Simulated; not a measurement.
# TmZn: the cost of one run

Computed with an electronic-structure code (DFT PBE, scalar-relativistic, plane waves, PAW; 4f electrons in the core of a trivalent norm-conserving potential, unless a step's input says otherwise).

## 1. The system as given

It takes space group Pm-3m (No. 221, cubic). The conventional cell has a = 3.311 Å, b = 3.311 Å, c = 3.311 Å, α = 90.00°, β = 90.00°, γ = 90.00°. Around Tm (site symmetry m-3m) lie 8 Zn at 2.87 Å. Zn (site symmetry m-3m) is surrounded by 8 Tm at 2.87 Å.

As a file:

```cif
data_structure
_symmetry_space_group_name_H-M 'Pm-3m'
_symmetry_Int_Tables_number 221
_cell_length_a 3.3112
_cell_length_b 3.3112
_cell_length_c 3.3112
_cell_angle_alpha 90.000
_cell_angle_beta 90.000
_cell_angle_gamma 90.000
_cell_volume 36.30
loop_
_atom_site_label
_atom_site_type_symbol
_atom_site_symmetry_multiplicity
_atom_site_Wyckoff_symbol
_atom_site_fract_x
_atom_site_fract_y
_atom_site_fract_z
_atom_site_occupancy
Tm1 Tm 1 b 0.50000 0.50000 0.50000 1
Zn1 Zn 1 a 0.00000 0.00000 0.00000 1
```

The cell is invented: species swapped into a database cell of TaTc (Pm-3m, No. 221), with Zn on the Ta sites and Tm on the Tc sites. Its size is a rough estimate.

## 2. Probe: one point on a coarse mesh

File input.yaml:

```yaml
crystal:
  lattice:
    - [3.31117084, 0.0, 0.0]
    - [0.0, 3.31117084, 0.0]
    - [0.0, 0.0, 3.31117084]
  atoms:
    - { symbol: Tm, position: [0.5, 0.5, 0.5] }
    - { symbol: Zn, position: [0.0, 0.0, 0.0] }
basis:
  ecutwfc: 690
kpoints:
  mp_grid: { grid: [6, 6, 6] }
hamiltonian:
  xc: pbe
  pseudopotentials:
    kind: paw
    paw: { Tm: "pseudopotentials/pbe/nc/lanthanide_3plus/Tm.nc.paw" }
scf:
  occupations: { method: gaussian, width: 0.1 }
  lower_state_search: "off"
output:
  forces: true
  stress: true
  eigenvalues: true
```

On the command line:

```console
$ dft run input.yaml --threads 1 --pin off --max-ram 2560MiB --backend cpu --events-out ev --progress --plain --runs-dir out
```

**Question.** How long does this run take on 1 thread of Intel Xeon at 2.50GHz (Skylake/Cascade Lake), shared host, and how much memory does it need?

About 4 s, with a peak of 0.32 GiB.
